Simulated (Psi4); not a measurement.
# wB97M-V/6-311+G(d,p) run of [AlF4]− (fluoroaluminate)

Aim: the vertical ionisation energy of [AlF4]− (fluoroaluminate) at wB97M-V/6-311+G**, from 2 runs. 

Program for the calculation: Psi4 1.11.

5 further runs of the same task are left out: 3 that didn't finish, 2 set aside as unsound or not needed.

**1. The molecule**

The species is [AlF4]− (5 atoms), meant as a singlet with charge -1. SMILES: `[F][Al-]([F])([F])[F]`. Geometry: relaxed at PBE0-D4/def2-TZVPD.

Bond lengths: F1–Al2 1.689 Å, Al2–F3 1.689 Å, Al2–F4 1.689 Å, Al2–F5 1.689 Å. Angles: F1–Al2–F3 109.5°, F1–Al2–F4 109.5°, F1–Al2–F5 109.5°, F3–Al2–F4 109.5°, F3–Al2–F5 109.5°, F4–Al2–F5 109.5°.

**2. The energy at wB97M-V/6-311+G(d,p)**

job.json

```json
{
  "schema_name": "qcschema_input",
  "schema_version": 1,
  "molecule": {
    "schema_name": "qcschema_molecule",
    "schema_version": 2,
    "symbols": ["F", "Al", "F", "F", "F"],
    "geometry": [-0.1918072, -0.55557948, 3.13694537, 0.0, 0.0, 0.0, -2.53790219, 1.69281666, -0.9376821, 0.06519555, -2.77770843, -1.57036241, 2.66432486, 1.64047125, -0.62890085],
    "molecular_charge": -1,
    "molecular_multiplicity": 1,
    "fix_symmetry": "c1",
    "fix_com": true,
    "fix_orientation": true
  },
  "driver": "energy",
  "model": {
    "method": "wb97m-v",
    "basis": "6-311+G**"
  },
  "keywords": {
    "reference": "rks",
    "puream": true,
    "e_convergence": 1e-09,
    "d_convergence": 1e-08,
    "scf_type": "pk",
    "dft_radial_points": 99,
    "dft_spherical_points": 590
  }
}
```

Started as:

```console
$ psi4 --qcschema job.json -n 1 --memory 2200MB
```

stdout, cut to the lines that bear on the results:

```text
[...]
  Running in c1 symmetry.
[...]
  Nuclear repulsion =  239.890506116722207
[...]
  Multiplicity = 1
[...]
  Nalpha       = 25
  Nbeta        = 25
[...]
    Number of basis functions: 118
[...]
   @RKS iter   1:  -641.98523202645265   -1.33480e+00   7.74880e-03 DIIS/ADIIS
[...]
   @RKS iter  10:  -642.24292896344718   -2.85354e-11   3.19509e-09 DIIS
[...]
    Orbital Energies [Eh]
    ---------------------
    Doubly Occupied:
       1A    -56.118795     2A    -24.667147     3A    -24.667144
       4A    -24.667143     5A    -24.667139     6A     -4.104800
       7A     -2.619105     8A     -2.619104     9A     -2.619104
      10A     -1.092034    11A     -1.075091    12A     -1.075084
      13A     -1.075084    14A     -0.414593    15A     -0.364817
      16A     -0.364815    17A     -0.364814    18A     -0.331655
      19A     -0.331654    20A     -0.322259    21A     -0.322259
      22A     -0.322258    23A     -0.297562    24A     -0.297561
      25A     -0.297559
[...]
  @RKS Final Energy:  -642.24292896344718
   => Energetics <=
    Nuclear Repulsion Energy =            239.8905061167222073
    One-Electron Energy =               -1385.6186619421869182
    Two-Electron Energy =                 548.6971341490713030
    DFT Exchange-Correlation Energy =     -45.4211095342494602
    Empirical Dispersion Energy =           0.0000000000000000
    VV10 Nonlocal Energy =                  0.2092022471956665
    Total Energy =                       -642.2429289634471843
[...]
 Multipole Moments:
 ------------------------------------------------------------------------------------
     Multipole            Electronic (a.u.)      Nuclear  (a.u.)        Total (a.u.)
 ------------------------------------------------------------------------------------
 L = 1.  Multiply by 2.5417464519 to convert [e a0] to [Debye]
 Dipole X            :          0.0018299           -0.0017008            0.0001291
 Dipole Y            :          0.0000194            0.0000000            0.0000194
 Dipole Z            :         -0.0000058            0.0000001           -0.0000057
 Magnitude           :                                                    0.0001307
[...]
```

The result, in JSON:

```text
{
 "driver": "energy",
 "model": {
  "method": "wb97m-v",
  "basis": "6-311+G**"
 },
 "success": true,
 "return_result": -642.2429289634472,
 "properties": {
  "calcinfo_nbasis": 118,
  "calcinfo_nmo": 118,
  "calcinfo_nalpha": 25,
  "calcinfo_nbeta": 25,
  "calcinfo_natom": 5,
  "nuclear_repulsion_energy": 239.8905061167222,
  "return_energy": -642.2429289634472,
  "scf_one_electron_energy": -1385.618661942187,
  "scf_two_electron_energy": 548.6971341490713,
  "scf_vv10_energy": 0.2092022471956665,
  "scf_xc_energy": -45.42110953424946,
  "scf_dipole_moment": [0.00012907125011263343, 1.9435248767130098e-05, -5.728459453346879e-06],
  "scf_total_energy": -642.2429289634472,
  "scf_iterations": 10
 }
}
```

Wall time 89 s (1 thread of Intel Xeon Platinum 8488C (Sapphire Rapids), shared host); peak memory 0.88 GiB.

**3. Doublet neutral AlF4, same level**

alf4.in

```
memory 2200 MB

molecule {
  0 2
  F
  Al 1 r2
  F 2 r3 1 a3
  F 2 r4 3 a4 1 d4
  F 2 r5 3 a5 4 d5

  r2 = 1.688887
  r3 = 1.688882
  a3 = 109.4705
  r4 = 1.688892
  a4 = 109.47011
  d4 = 119.99963
  r5 = 1.688837
  a5 = 109.47053
  d5 = 120.00065
  units angstrom
  symmetry c1
}

set reference uks
set puream true
set e_convergence 1e-09
set d_convergence 1e-08
set scf_type pk
set dft_radial_points 99
set dft_spherical_points 590
set maxiter 100

energy_value, wavefunction = energy("wb97m-v/6-311+G**", return_wfn=True)
print_variables()
```

Started as:

```console
$ psi4 -n 1 alf4.in alf4.out
```

alf4.out, cut to the lines that bear on the results:

```text
[...]
  Running in c1 symmetry.
[...]
  Nuclear repulsion =  239.890503312366121
[...]
  Multiplicity = 2
[...]
  Nalpha       = 25
  Nbeta        = 24
[...]
    Number of basis functions: 118
[...]
   @UKS iter   1:  -641.80655488444359   -1.15612e+00   5.37337e-03 ADIIS/DIIS
[...]
   @UKS iter  54:  -641.93151649066158    3.99041e-11   9.33012e-09 DIIS
[...]
   @S^2 Observed:                7.576470028E-01
[...]
    Orbital Energies [Eh]
    ---------------------
    Alpha Occupied:
       1A    -56.385868     2A    -24.987211     3A    -24.987202
       4A    -24.935151     5A    -24.935117     6A     -4.371473
       7A     -2.886323     8A     -2.885754     9A     -2.885183
      10A     -1.391638    11A     -1.382412    12A     -1.342462
      13A     -1.335555    14A     -0.690784    15A     -0.656010
      16A     -0.653668    17A     -0.633269    18A     -0.623250
      19A     -0.617506    20A     -0.615320    21A     -0.591943
      22A     -0.584083    23A     -0.579566    24A     -0.573776
      25A     -0.554505
    Alpha Virtual:
[...]
  @UKS Final Energy:  -641.93151649066158
   => Energetics <=
    Nuclear Repulsion Energy =            239.8905033123661212
    One-Electron Energy =               -1372.1769285975813091
    Two-Electron Energy =                 535.3327059803021939
    DFT Exchange-Correlation Energy =     -45.1841839319062757
    Empirical Dispersion Energy =           0.0000000000000000
    VV10 Nonlocal Energy =                  0.2063867461578565
    Total Energy =                       -641.9315164906615792
[...]
 Multipole Moments:
 ------------------------------------------------------------------------------------
     Multipole            Electronic (a.u.)      Nuclear  (a.u.)        Total (a.u.)
 ------------------------------------------------------------------------------------
 L = 1.  Multiply by 2.5417464519 to convert [e a0] to [Debye]
 Dipole X            :         -0.2676257            0.0000038           -0.2676219
 Dipole Y            :         -0.1545325            0.0000066           -0.1545259
 Dipole Z            :          0.2183174            0.0000005            0.2183179
 Magnitude           :                                                    0.3783681
[...]
```

It took 5.5 min on 1 thread of Intel Xeon Platinum 8488C (Sapphire Rapids), shared host; peak memory 0.88 GiB.

**4. Outcome**

Level: wB97M-V/6-311+G**.

| quantity | value |
| --- | --- |
| singlet [AlF4]−: total energy | -642.24293 Eh |
| singlet [AlF4]−: HOMO energy | -8.10 eV |
| singlet [AlF4]−: LUMO energy | 4.44 eV |
| singlet [AlF4]−: HOMO–LUMO gap (to an unbound level, set by the basis) | 12.54 eV |
| doublet neutral AlF4: total energy | -641.93152 Eh |
| doublet neutral AlF4: dipole moment | 0.96 D |
| doublet neutral AlF4: HOMO energy (highest over α and β) | -14.07 eV |
| doublet neutral AlF4: LUMO energy (lowest over α and β) | -8.87 eV |
| doublet neutral AlF4: ⟨S²⟩ | 0.758 |
| vertical detachment energy (to the doublet neutral) | 8.474 eV |

In words: Removing an electron at fixed nuclei costs 8.47 eV (195 kcal/mol). The negative HOMO energy of the first species, 8.10 eV, lies 0.38 eV below that difference.
